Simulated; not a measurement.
# Al5Cl: a trial structure relaxed

Aim: relax a trial structure of Al5Cl and see where it ends.

Computed with an electronic-structure code (DFT PBE, scalar-relativistic, plane waves, PAW, unless a step's input says otherwise).

## Step 1: Starting point

The structure is cubic, space group P-43m (No. 215). The conventional cell has a = 4.859 Å, b = 4.859 Å, c = 4.859 Å, α = 90.00°, β = 90.00°, γ = 90.00°. Around Al (site symmetry 3m) lie 1 Cl at 1.86 Å. Al (site symmetry -43m) is surrounded by 4 Al at 2.35 Å. Cl (site symmetry -43m) has 4 Al at 1.86 Å in its first shell of neighbours.

As a file:

```cif
data_structure
_symmetry_space_group_name_H-M 'P-43m'
_symmetry_Int_Tables_number 215
_cell_length_a 4.8588
_cell_length_b 4.8588
_cell_length_c 4.8588
_cell_angle_alpha 90.000
_cell_angle_beta 90.000
_cell_angle_gamma 90.000
_cell_volume 114.70
loop_
_atom_site_label
_atom_site_type_symbol
_atom_site_symmetry_multiplicity
_atom_site_Wyckoff_symbol
_atom_site_fract_x
_atom_site_fract_y
_atom_site_fract_z
_atom_site_occupancy
Al1 Al 4 e 0.27926 0.27926 0.27926 1
Al2 Al 1 a 0.00000 0.00000 0.00000 1
Cl1 Cl 1 b 0.50000 0.50000 0.50000 1
```

Recipe of the guess: random cell by space group and Wyckoff sites (P-43m, No. 215). The dimensions are guesses.

## Step 2: A first look at the guess

Contents of input.yaml:

```yaml
crystal:
  lattice:
    - [4.85875294, 0.0, 0.0]
    - [0.0, 4.85875294, 0.0]
    - [0.0, 0.0, 4.85875294]
  atoms:
    - { symbol: Al, position: [0.27925931, 0.27925931, 0.27925931] }
    - { symbol: Al, position: [0.72074069, 0.72074069, 0.27925931] }
    - { symbol: Al, position: [0.72074069, 0.27925931, 0.72074069] }
    - { symbol: Al, position: [0.27925931, 0.72074069, 0.72074069] }
    - { symbol: Al, position: [0.0, 0.0, 0.0] }
    - { symbol: Cl, position: [0.5, 0.5, 0.5] }
basis:
  ecutwfc: 420
kpoints:
  mp_grid: { grid: [4, 4, 4] }
hamiltonian:
  xc: pbe
scf:
  occupations: { method: gaussian, width: 0.1 }
  lower_state_search: "off"
output:
  forces: true
  stress: true
  eigenvalues: true
```

The run is started by

```
dft run input.yaml --threads 1 --pin off --max-ram 2560MiB --backend cpu --events-out ev --progress --plain --runs-dir out
```

The log of the run, shortened:

```text
Warning: RAYON_NUM_THREADS=1 ignored (pool sized by the plan → 1); use --threads N
[...]
Pseudopotentials: kind: paw
Pseudopotential: Al, paw, valence charge 3, recommended cutoff 420 eV (normal), Al.paw
Pseudopotential: Cl, paw, valence charge 7, recommended cutoff 420 eV (normal), Cl.paw
Functional definition: PBE
[...]
Crystal: 6 atoms, lattice volume = 114.703 Å³
Basis set: ecut = 420 eV, 2205 PW (Γ), exchange–correlation on 72×72×72 points (8 copies of the dense FFT grid, shifted against one another)
Bands: 17, of which v1, the nominal top of the filled ones, is band 11 counted from 1 (10 counted from 0)
Symmetry: 24 space group operations
Space group: P-43m (ITA 215), of the structure as read, at distance tolerance 4.9e-5 Å
k-points: 10 of 64 (time reversal used)
[...]
SCF iter   1: F=—  HF=-3754.469886 eV  |F-HF|=—  |Δ(HF+E_count)|=         —  Δρ=5.23e-3  dr2=1.13e-1  ethr=1.77e-3  ⟨swp⟩=8.2  Hψ=1266  notcnv=0
[...]
SCF iter   7: F=-3754.431099 eV  HF=-3754.431099 eV  |F-HF|=8.60e-10  |Δ(HF+E_count)|=  1.38e-10  Δρ=8.47e-7  dr2=1.29e-9  ethr=1.38e-10  ⟨swp⟩=2.2  Hψ=535  notcnv=0
[...]
SCF converged after 7 iterations
Free energy (F): -3754.431099 eV
[...]
E sigma→0 (E₀):  -3754.426182 eV
Entropy (-TS):   -0.009833 eV (-1.639 meV/atom)
Fermi energy:    6.903684 eV
[...]
--- Forces (eV/Å), atoms counted from 1 ---
  atom   1  Al    -5.18868380    -5.18868380    -5.18868380
  atom   2  Al     5.18868380     5.18868380    -5.18868380
  atom   3  Al     5.18868380    -5.18868380     5.18868380
  atom   4  Al    -5.18868380     5.18868380     5.18868380
  atom   5  Al     0.00000000    -0.00000000     0.00000000
  atom   6  Cl     0.00000000     0.00000000     0.00000000
[...]
--- Stress (GPa, compression-positive) ---
       35.985475       0.000000      -0.000000
        0.000000      35.985475       0.000000
       -0.000000       0.000000      35.985475
  P = ⅓ Tr σ = 35.9855 GPa (359.855 kbar)
--- Band table (eV; the first three rows and the last of 10) ---
  k-point 0: bands = ["-16.2387", "-4.9165", "-4.9165", "-4.9165", "-1.5197", "3.7576", "3.7576", "4.3627", "4.3627", "4.3627", "5.5126", "8.4362", "8.4362", "8.4362", "9.7877", "9.7877", "9.8845"]
[...]
```

Run time: 5.2 s. Hardware: 1 thread of Intel Xeon at 2.50GHz (Skylake/Cascade Lake), shared host; peak memory 0.31 GiB.

Read-out: pressure 36.0 GPa, largest force 8.99 eV/Å, gap on this mesh none (metal). A guess like this is first relaxed loosely on the coarse mesh.

## Step 3: Rough relaxation on the coarse mesh

input.yaml, as its differences from that of step 2:

```diff
@@ -25 +25,6 @@
   eigenvalues: true
+relax:
+  adjacent_minimum: "off"
+  f_tol: 0.04
+  max_steps: 70
+  cell: { stress_tol: 0.4 }
```

The run is started by

```
dft run input.yaml --threads 1 --pin off --max-ram 2560MiB --backend cpu --events-out ev --progress --plain --runs-dir out
```

The log of the run:

```text
Warning: RAYON_NUM_THREADS=1 ignored (pool sized by the plan → 1); use --threads N
Engine: dft, x86_64-unknown-linux-gnu
Pseudopotentials: kind: paw
Pseudopotential: Al, paw, valence charge 3, recommended cutoff 420 eV (normal), Al.paw
Pseudopotential: Cl, paw, valence charge 7, recommended cutoff 420 eV (normal), Cl.paw
Functional definition: PBE
  parameter kappa = 0.804
  parameter beta = 0.06672455060314922
  exchange = pbe_x(kappa = kappa, mu = beta*pi^2/3)
  correlation = pbe_c(beta = beta)
Crystal: 6 atoms, lattice volume = 114.703 Å³
Basis set: ecut = 420 eV, 2205 PW (Γ), exchange–correlation on 72×72×72 points (8 copies of the dense FFT grid, shifted against one another)
Bands: 17, of which v1, the nominal top of the filled ones, is band 11 counted from 1 (10 counted from 0)
Symmetry: 24 space group operations
Space group: P-43m (ITA 215), of the structure as read, at distance tolerance 4.9e-5 Å
k-points: 10 of 64 (time reversal used)
Non-local potential: Al, projectors of the file, l = 0: 2, l = 1: 2, l = 2: 1
Non-local potential: Cl, projectors of the file, l = 0: 2, l = 1: 2, l = 2: 2
PAW form: soft (Blöchl's): semilocal exchange-correlation on the pseudo side does not see the compensation charge
PAW one-centre angular grid: Al, 110 points (default); XC on 64 Gauss nodes
PAW one-centre angular grid: Cl, 110 points (default); XC on 64 Gauss nodes
Initial density: superposition of atomic densities (neutral atoms: chi_scale 0, normalization atom), corrected by the library's trained network
Initial wavefunctions: pseudopotential atomic-orbital guess
Functional: x = pbe(κ = 0.804, μ = 0.2195149727645171), c = pbe(β = 0.06672455060314922)
SCF iter   1: F=—  HF=-3754.469886 eV  |F-HF|=—  |Δ(HF+E_count)|=         —  Δρ=5.23e-3  dr2=1.13e-1  ethr=1.77e-3  ⟨swp⟩=8.2  Hψ=1266  notcnv=0
preconditioner: auto → Resta (q_TF=auto, 2.072 Å⁻¹)  ε∞=5.1  [insulator: Δε(μ)=0.295 eV  Ē_g=7.683 eV  σ=0.100 eV  W_gap=0.76  n_scr=18 (ndim 8)  ℏωp=15.5 eV  f_vac=0.000  D(μ)=1.79/eV (n_scr^D=6)  ε∞_Penn≈5.1]
SCF iter   2: F=—  HF=-3754.435794 eV  |F-HF|=—  |Δ(HF+E_count)|=   3.41e-2  Δρ=2.40e-3  dr2=2.01e-2  ethr=5.14e-4  ⟨swp⟩=1.2  Hψ=257  notcnv=0
SCF iter   3: F=—  HF=-3754.431199 eV  |F-HF|=—  |Δ(HF+E_count)|=   4.59e-3  Δρ=6.89e-4  dr2=8.52e-4  ethr=9.12e-5  ⟨swp⟩=2.0  Hψ=216  notcnv=0  defer=2
SCF iter   4: F=—  HF=-3754.431091 eV  |F-HF|=—  |Δ(HF+E_count)|=   1.08e-4  Δρ=2.23e-4  dr2=2.00e-4  ethr=3.87e-6  ⟨swp⟩=2.0  Hψ=215  notcnv=0  defer=2
SCF iter   5: F=—  HF=-3754.431044 eV  |F-HF|=—  |Δ(HF+E_count)|=   4.69e-5  Δρ=3.97e-5  dr2=5.36e-6  ethr=9.08e-7  ⟨swp⟩=2.3  Hψ=211  notcnv=0  defer=2
SCF iter   6: F=—  HF=-3754.431099 eV  |F-HF|=—  |Δ(HF+E_count)|=   5.44e-5  Δρ=4.57e-6  dr2=3.03e-8  ethr=4.55e-10  ⟨swp⟩=8.9  Hψ=992  notcnv=0
SCF iter   7: F=-3754.431099 eV  HF=-3754.431099 eV  |F-HF|=8.60e-10  |Δ(HF+E_count)|=  1.38e-10  Δρ=8.47e-7  dr2=1.29e-9  ethr=1.38e-10  ⟨swp⟩=2.2  Hψ=535  notcnv=0
SCF 1 converged in 7 iterations: F = -3754.431099 eV  dr2 = 1.29e-9
relax step   1: F+E_penalty+E_count = -3754.43109868 eV  Δ(F+E_penalty+E_count) = +0.000e0 eV  max|allowed force component| = 5.189e0 eV/Å  Δτ_max = 0.0000 Å  P = +35.985 GPa  Ω = 114.703 Å³  (7 SCF iters, dr2 threshold 1.00e-7 eV, accepted)
Crystal: 6 atoms, lattice volume = 132.708 Å³
Basis set: ecut = 420 eV, 2553 PW (Γ), exchange–correlation on 72×72×72 points (8 copies of the dense FFT grid, shifted against one another)
Initial density: handed on by an earlier stage of this run
Initial wavefunctions: those handed on with the density
iter 1 solved again at ethr=1.25e-3 eV; its pass at ethr=3.10e-3 eV (dr2=2.76e-1 eV) is discarded
SCF iter   1: F=—  HF=-3759.758754 eV  |F-HF|=—  |Δ(HF+E_count)|=         —  Δρ=1.33e-2  dr2=2.78e-1  ethr=1.25e-3  ⟨swp⟩=1.0  Hψ=1328  notcnv=0
preconditioner: auto → Resta (q_TF=auto, 2.022 Å⁻¹)  ε∞=5.3  [insulator: Δε(μ)=0.342 eV  Ē_g=6.964 eV  σ=0.100 eV  W_gap=0.77  n_scr=18 (ndim 8)  ℏωp=14.4 eV  f_vac=0.000  D(μ)=1.85/eV (n_scr^D=6)  ε∞_Penn≈5.3]
SCF iter   2: F=—  HF=-3759.679794 eV  |F-HF|=—  |Δ(HF+E_count)|=   7.90e-2  Δρ=5.92e-3  dr2=3.86e-2  ethr=1.25e-3  ⟨swp⟩=2.3  Hψ=323  notcnv=0
SCF iter   3: F=—  HF=-3759.668271 eV  |F-HF|=—  |Δ(HF+E_count)|=   1.15e-2  Δρ=1.42e-3  dr2=2.29e-3  ethr=1.76e-4  ⟨swp⟩=2.2  Hψ=256  notcnv=0
SCF iter   4: F=—  HF=-3759.668313 eV  |F-HF|=—  |Δ(HF+E_count)|=   4.19e-5  Δρ=2.36e-4  dr2=9.77e-5  ethr=1.04e-5  ⟨swp⟩=1.9  Hψ=259  notcnv=0
SCF iter   5: F=—  HF=-3759.668231 eV  |F-HF|=—  |Δ(HF+E_count)|=   8.21e-5  Δρ=3.20e-5  dr2=1.71e-6  ethr=4.44e-7  ⟨swp⟩=2.8  Hψ=275  notcnv=0
SCF iter   6: F=-3759.668231 eV  HF=-3759.668231 eV  |F-HF|=6.21e-9  |Δ(HF+E_count)|=   6.69e-7  Δρ=7.62e-6  dr2=1.07e-7  ethr=2.73e-9  ⟨swp⟩=7.1  Hψ=886  notcnv=0
SCF 2 converged in 6 iterations: F = -3759.668231 eV  dr2 = 1.07e-7
relax step   2: F+E_penalty+E_count = -3759.66823134 eV  Δ(F+E_penalty+E_count) = -5.237e0 eV  max|allowed force component| = 1.057e0 eV/Å  Δτ_max = 0.1335 Å  P = +13.401 GPa  Ω = 132.708 Å³  energy of the carried Pulay correction = -4.628e-3 eV  (6 SCF iters, dr2 threshold 6.00e-7 eV, accepted)
Crystal: 6 atoms, lattice volume = 149.433 Å³
Basis set: ecut = 420 eV, 2945 PW (Γ), exchange–correlation on 72×72×72 points (8 copies of the dense FFT grid, shifted against one another)
iter 1 solved again at ethr=1.24e-3 eV; its pass at ethr=3.10e-3 eV (dr2=2.74e-1 eV) is discarded
SCF iter   1: F=—  HF=-3760.816548 eV  |F-HF|=—  |Δ(HF+E_count)|=         —  Δρ=7.14e-3  dr2=2.78e-1  ethr=1.24e-3  ⟨swp⟩=1.0  Hψ=1162  notcnv=0
preconditioner: auto → Resta (q_TF=auto, 1.983 Å⁻¹)  ε∞=5.2  [insulator: Δε(μ)=0.319 eV  Ē_g=6.608 eV  σ=0.100 eV  W_gap=0.75  n_scr=18 (ndim 8)  ℏωp=13.6 eV  f_vac=0.000  D(μ)=1.69/eV (n_scr^D=6)  ε∞_Penn≈5.2]
SCF iter   2: F=—  HF=-3760.753117 eV  |F-HF|=—  |Δ(HF+E_count)|=   6.34e-2  Δρ=3.01e-3  dr2=3.13e-2  ethr=1.24e-3  ⟨swp⟩=2.5  Hψ=258  notcnv=0
SCF iter   3: F=—  HF=-3760.746345 eV  |F-HF|=—  |Δ(HF+E_count)|=   6.77e-3  Δρ=8.69e-4  dr2=1.55e-3  ethr=1.42e-4  ⟨swp⟩=1.9  Hψ=224  notcnv=0
SCF iter   4: F=—  HF=-3760.746367 eV  |F-HF|=—  |Δ(HF+E_count)|=   2.18e-5  Δρ=2.33e-4  dr2=1.02e-4  ethr=7.04e-6  ⟨swp⟩=2.2  Hψ=289  notcnv=0
SCF iter   5: F=—  HF=-3760.746252 eV  |F-HF|=—  |Δ(HF+E_count)|=   1.15e-4  Δρ=4.74e-5  dr2=3.99e-6  ethr=4.64e-7  ⟨swp⟩=2.4  Hψ=227  notcnv=0
SCF iter   6: F=-3760.746254 eV  HF=-3760.746254 eV  |F-HF|=4.33e-8  |Δ(HF+E_count)|=   2.32e-6  Δρ=8.15e-6  dr2=1.27e-7  ethr=2.73e-9  ⟨swp⟩=8.4  Hψ=949  notcnv=0
SCF 3 converged in 6 iterations: F = -3760.746254 eV  dr2 = 1.27e-7
relax step   3: F+E_penalty+E_count = -3760.74625431 eV  Δ(F+E_penalty+E_count) = -1.078e0 eV  max|allowed force component| = 5.366e-1 eV/Å  Δτ_max = 0.0239 Å  P = +5.488 GPa  Ω = 149.433 Å³  energy of the carried Pulay correction = -8.366e-3 eV  (6 SCF iters, dr2 threshold 6.00e-7 eV, accepted)
Crystal: 6 atoms, lattice volume = 163.495 Å³
Basis set: ecut = 420 eV, 3191 PW (Γ), exchange–correlation on 72×72×72 points (8 copies of the dense FFT grid, shifted against one another)
iter 1 solved again at ethr=8.47e-4 eV; its pass at ethr=3.10e-3 eV (dr2=1.86e-1 eV) is discarded
SCF iter   1: F=—  HF=-3761.172505 eV  |F-HF|=—  |Δ(HF+E_count)|=         —  Δρ=5.58e-3  dr2=2.01e-1  ethr=8.47e-4  ⟨swp⟩=1.0  Hψ=1172  notcnv=0
eigensolver tolerance schedule calibrated: the retry pair's looser diagonalisation under-reported the residual by θ = 0.07 (0.13/decade); ethr = c·dr2/N_el runs at the constant in force after the calibration composes with the one it found (an armed cap, an earlier calibration), c = 5.9e-2
preconditioner: auto → Resta (q_TF=auto, 1.953 Å⁻¹)  ε∞=5.3  [insulator: Δε(μ)=0.365 eV  Ē_g=6.266 eV  σ=0.100 eV  W_gap=0.67  n_scr=18 (ndim 8)  ℏωp=13.0 eV  f_vac=0.000  D(μ)=1.96/eV (n_scr^D=6)  ε∞_Penn≈5.3]
SCF iter   2: F=—  HF=-3761.127997 eV  |F-HF|=—  |Δ(HF+E_count)|=   4.45e-2  Δρ=2.27e-3  dr2=2.15e-2  ethr=5.37e-4  ⟨swp⟩=2.4  Hψ=281  notcnv=0
SCF iter   3: F=—  HF=-3761.123303 eV  |F-HF|=—  |Δ(HF+E_count)|=   4.69e-3  Δρ=7.82e-4  dr2=1.76e-3  ethr=5.74e-5  ⟨swp⟩=2.0  Hψ=213  notcnv=0
SCF iter   4: F=—  HF=-3761.123160 eV  |F-HF|=—  |Δ(HF+E_count)|=   1.43e-4  Δρ=1.80e-4  dr2=6.62e-5  ethr=4.69e-6  ⟨swp⟩=2.4  Hψ=289  notcnv=0
SCF iter   5: F=—  HF=-3761.123169 eV  |F-HF|=—  |Δ(HF+E_count)|=   9.05e-6  Δρ=4.00e-5  dr2=3.22e-6  ethr=1.77e-7  ⟨swp⟩=2.7  Hψ=276  notcnv=0
SCF iter   6: F=-3761.123171 eV  HF=-3761.123171 eV  |F-HF|=5.10e-8  |Δ(HF+E_count)|=   1.72e-6  Δρ=6.42e-6  dr2=9.22e-8  ethr=1.60e-9  ⟨swp⟩=6.8  Hψ=913  notcnv=0
SCF 4 converged in 6 iterations: F = -3761.123171 eV  dr2 = 9.22e-8
relax step   4: F+E_penalty+E_count = -3761.12317093 eV  Δ(F+E_penalty+E_count) = -3.769e-1 eV  max|allowed force component| = 1.715e-1 eV/Å  Δτ_max = 0.0292 Å  P = +1.821 GPa  Ω = 163.495 Å³  energy of the carried Pulay correction = -1.117e-2 eV  (6 SCF iters, dr2 threshold 6.00e-7 eV, accepted)
Crystal: 6 atoms, lattice volume = 175.522 Å³
Basis set: ecut = 420 eV, 3407 PW (Γ), exchange–correlation on 72×72×72 points (8 copies of the dense FFT grid, shifted against one another)
iter 1 solved again at ethr=6.63e-4 eV; its pass at ethr=3.10e-3 eV (dr2=1.46e-1 eV) is discarded
SCF iter   1: F=—  HF=-3761.229784 eV  |F-HF|=—  |Δ(HF+E_count)|=         —  Δρ=4.53e-3  dr2=1.55e-1  ethr=6.63e-4  ⟨swp⟩=1.0  Hψ=1157  notcnv=0
preconditioner: auto → Resta (q_TF=auto, 1.930 Å⁻¹)  ε∞=5.4  [insulator: Δε(μ)=0.286 eV  Ē_g=5.996 eV  σ=0.100 eV  W_gap=0.67  n_scr=18 (ndim 8)  ℏωp=12.5 eV  f_vac=0.000  D(μ)=1.97/eV (n_scr^D=6)  ε∞_Penn≈5.4]
SCF iter   2: F=—  HF=-3761.195212 eV  |F-HF|=—  |Δ(HF+E_count)|=   3.46e-2  Δρ=1.72e-3  dr2=1.56e-2  ethr=6.63e-4  ⟨swp⟩=2.7  Hψ=255  notcnv=0
SCF iter   3: F=—  HF=-3761.191691 eV  |F-HF|=—  |Δ(HF+E_count)|=   3.52e-3  Δρ=6.55e-4  dr2=1.53e-3  ethr=7.08e-5  ⟨swp⟩=1.3  Hψ=241  notcnv=0
SCF iter   4: F=—  HF=-3761.191558 eV  |F-HF|=—  |Δ(HF+E_count)|=   1.33e-4  Δρ=1.61e-4  dr2=6.22e-5  ethr=6.95e-6  ⟨swp⟩=3.0  Hψ=273  notcnv=0
SCF iter   5: F=—  HF=-3761.191542 eV  |F-HF|=—  |Δ(HF+E_count)|=   1.55e-5  Δρ=3.62e-5  dr2=3.09e-6  ethr=2.83e-7  ⟨swp⟩=2.8  Hψ=277  notcnv=0
SCF iter   6: F=-3761.191544 eV  HF=-3761.191544 eV  |F-HF|=2.51e-9  |Δ(HF+E_count)|=   1.63e-6  Δρ=6.04e-6  dr2=1.30e-7  ethr=2.73e-9  ⟨swp⟩=8.1  Hψ=958  notcnv=0
SCF 5 converged in 6 iterations: F = -3761.191544 eV  dr2 = 1.30e-7
relax step   5: F+E_penalty+E_count = -3761.19154407 eV  Δ(F+E_penalty+E_count) = -6.837e-2 eV  max|allowed force component| = 2.768e-3 eV/Å  Δτ_max = 0.0213 Å  P = -0.166 GPa  Ω = 175.522 Å³  energy of the carried Pulay correction = -1.336e-2 eV  (6 SCF iters, dr2 threshold 6.00e-7 eV, accepted)
Basis set: ecut = 420 eV, 3407 PW (Γ), exchange–correlation on 80×80×80 points (8 copies of the dense FFT grid, shifted against one another)
Initial wavefunctions: pseudopotential atomic-orbital guess (no wavefunctions were taken with the density)
iter 1 solved again at ethr=1.11e-6 eV; its pass at ethr=3.10e-3 eV (dr2=2.45e-4 eV) is discarded
SCF iter   1: F=—  HF=-3761.270206 eV  |F-HF|=—  |Δ(HF+E_count)|=         —  Δρ=5.05e-4  dr2=1.44e-4  ethr=1.11e-6  ⟨swp⟩=2.8  Hψ=1645  notcnv=0
preconditioner: auto → Resta (q_TF=auto, 1.930 Å⁻¹)  ε∞=5.4  [insulator: Δε(μ)=0.286 eV  Ē_g=5.946 eV  σ=0.100 eV  W_gap=0.67  n_scr=18 (ndim 8)  ℏωp=12.5 eV  f_vac=0.000  D(μ)=1.94/eV (n_scr^D=6)  ε∞_Penn≈5.4]
SCF iter   2: F=—  HF=-3761.270869 eV  |F-HF|=—  |Δ(HF+E_count)|=   6.63e-4  Δρ=2.60e-4  dr2=2.28e-5  ethr=6.53e-7  ⟨swp⟩=2.7  Hψ=261  notcnv=0
SCF iter   3: F=—  HF=-3761.271156 eV  |F-HF|=—  |Δ(HF+E_count)|=   2.87e-4  Δρ=4.64e-5  dr2=7.50e-7  ethr=1.04e-7  ⟨swp⟩=2.0  Hψ=272  notcnv=0
SCF iter   4: F=—  HF=-3761.271162 eV  |F-HF|=—  |Δ(HF+E_count)|=   6.84e-6  Δρ=3.35e-6  dr2=1.68e-8  ethr=3.41e-9  ⟨swp⟩=2.0  Hψ=282  notcnv=0
SCF iter   5: F=-3761.271163 eV  HF=-3761.271163 eV  |F-HF|=9.94e-10  |Δ(HF+E_count)|=   1.84e-8  Δρ=7.67e-7  dr2=1.02e-9  ethr=1.75e-11  ⟨swp⟩=5.9  Hψ=707  notcnv=0
SCF 6 converged in 5 iterations: F = -3761.271163 eV  dr2 = 1.02e-9
relax step   6: F+E_penalty+E_count = -3761.27116251 eV  Δ(F+E_penalty+E_count) = -7.962e-2 eV  max|allowed force component| = 7.144e-4 eV/Å  Δτ_max = 0.0000 Å  P = +0.191 GPa  Ω = 175.522 Å³  stress off target by 1.91e-1 GPa  SCF on the basis re-selected at this cell (its energy is not comparable with the rows above)  (5 SCF iters)
basis re-selected at this cell: Δ(F+E_penalty+E_count) = -7.962e-2 eV, ΔP = +0.357 GPa vs the last step (what re-selecting the basis moved, of the pressure what is left beyond the Pulay correction that the steps carried, after the strain that the cell walked since its last selection, with what the two solves' SCF thresholds leave and, on support functions, any second-order correction that the steps lacked; it is no measure of the basis error at this ecutwfc). The dense FFT grid was sized anew with the basis: this SCF ran on 40×40×40 points, the steps before it on 36×36×36, so part of this shift can come from that change (see relax.cell in the input reference). This SCF's stress stands 1.91e-1 GPa from its target on what of the cell is left free (relax.cell.stress_tol is 4.00e-1 GPa) and its largest allowed force component is 7.14e-4 eV/Å (relax.f_tol is 4.00e-2 eV/Å): within both
SCF converged after 5 iterations
Free energy (F): -3761.271163 eV
Harris-Foulkes:  -3761.271163 eV  (|F-HF|=9.94e-10)
Internal energy: -3761.261469 eV  (E = F + TS)
E sigma→0 (E₀):  -3761.266316 eV
Entropy (-TS):   -0.009693 eV (-1.616 meV/atom)
Fermi energy:    3.282577 eV
--- Per-component energies (eV) ---
  E_band       = -54.575752
  E_kinetic    = 256.678003
  E_local      = -446.613559  (includes V_loc(G=0)·N_el)
  E_nonlocal   = 84.476204
  E_hartree    = 158.424752
  E_xc         = -294.390714
  E_vxc        = -251.466849  (∫ρ·V_xc dr)
  E_paw        = -2995.124101  (= ΣΔE_a)
  E_vpaw       = -14.499031  (= ΣTr[D̂ρ^β])
  E_aug_tail   = 0.000082  (compensation charges beyond the density's cutoff)
  E_ewald      = -524.712137
  E_smearing   = -0.009693  (= −TS)
  E_closure    = 0.000000  (closes the sum)
  Σ components = -3761.271163   (vs F -3761.271163, Δ=0.00e0)
--- Forces (eV/Å), atoms counted from 1 ---
  atom   1  Al     0.00071437     0.00071437     0.00071437
  atom   2  Al    -0.00071437    -0.00071437     0.00071437
  atom   3  Al    -0.00071437     0.00071437    -0.00071437
  atom   4  Al     0.00071437    -0.00071437    -0.00071437
  atom   5  Al     0.00000000    -0.00000000    -0.00000000
  atom   6  Cl    -0.00000000     0.00000000     0.00000000
  max |Σ_I F_I| component: 1.12e-16 eV/Å
--- Stress (GPa, compression-positive) ---
        0.190878      -0.000000      -0.000000
       -0.000000       0.190878       0.000000
       -0.000000       0.000000       0.190878
  P = ⅓ Tr σ = 0.1909 GPa (1.909 kbar)
--- Band table (eV; the first three rows and the last of 10) ---
  k-point 0: bands = ["-15.6763", "-4.6809", "-4.6809", "-4.6809", "-4.1081", "0.2293", "0.2293", "0.2293", "1.1394", "1.8130", "1.8130", "4.9471", "4.9471", "4.9471", "5.5857", "5.5857", "5.5857"]
  k-point 1: bands = ["-15.6742", "-4.9411", "-4.6651", "-4.6651", "-3.6747", "-0.9067", "0.2134", "0.2134", "1.8822", "2.0846", "2.8972", "4.2638", "4.3587", "4.3587", "4.6694", "5.5187", "5.5187"]
  k-point 2: bands = ["-15.6720", "-5.1006", "-4.6490", "-4.6490", "-3.2079", "-1.7126", "0.1946", "0.1946", "2.6186", "2.7564", "3.0804", "3.9163", "4.1457", "4.1457", "4.6047", "4.6691", "5.0342"]
  k-point 9: bands = ["-15.6642", "-4.8214", "-4.8214", "-4.8214", "-3.1145", "-0.7767", "-0.7767", "-0.7767", "2.2913", "2.2913", "2.2913", "2.9274", "5.4296", "5.4296", "5.4296", "6.3524", "6.3524"]
--- Relaxed structure (5 steps of the walk, 5 accepted, 1 SCFs on fresh bases) ---
  F+E_penalty+E_count = -3761.27116251 eV   max|allowed force component| = 7.144e-4 eV/Å   (the final SCF, on the basis selected at the relaxed cell)
  cell:  # Å, volume = 175.5215 Å³
    - [5.598995679228472, -4.907109004136645e-33, -1.5407472988191345e-33]
    - [-7.029644297013411e-33, 5.598995679228472, 2.9530892380844163e-33]
    - [-5.6493978468452374e-33, 1.9259266010778897e-33, 5.598995679228472]
  atoms:
    - { symbol: Al, position: [0.2545643317479876, 0.2545643317479876, 0.25456433174798765] }
    - { symbol: Al, position: [0.7454356682520124, 0.7454356682520124, 0.2545643317479876] }
    - { symbol: Al, position: [0.7454356682520124, 0.2545643317479876, 0.7454356682520124] }
    - { symbol: Al, position: [0.25456433174798765, 0.7454356682520124, 0.7454356682520124] }
    - { symbol: Al, position: [-8.330713993069496e-19, 2.3802039980198526e-19, -3.5703059970297786e-19] }
    - { symbol: Cl, position: [0.5, 0.5, 0.5] }
```

Run time: 32 s. Hardware: 1 thread of Intel Xeon at 2.50GHz (Skylake/Cascade Lake), shared host; peak memory 0.36 GiB.

Step by step:

```csv
step,E - E(step 1) (eV/cell),largest force component (eV/Å),pressure (GPa),volume (Å³)
1,0.0000,5.1887,35.99,114.70
2,-5.2371,1.0567,13.40,132.71
3,-6.3152,0.5366,5.49,149.43
4,-6.6921,0.1715,1.82,163.49
5,-6.7604,0.0028,-0.17,175.52
6,-6.8401,0.0007,0.19,175.52
```

Step 1 is the start. Step 6 repeats the geometry before it on a plane-wave basis chosen anew for that cell, so its energy need not be comparable with the rows above.

|  | before | after | change |
| --- | --- | --- | --- |
| a (Å) | 4.859 | 5.599 | +15.2 % |
| b (Å) | 4.859 | 5.599 | +15.2 % |
| c (Å) | 4.859 | 5.599 | +15.2 % |
| volume (Å³/atom) | 19.12 | 29.25 | +53.0 % |
| shortest distance (Å) | 1.858 | 2.380 | +28.1 % |
| space group (0.01 Å) | P-43m | P-43m | same |

Forces and stress were held to the start's 24 operations: a distortion of lower symmetry was not tested.

(Part 1 of 2 ends here.)
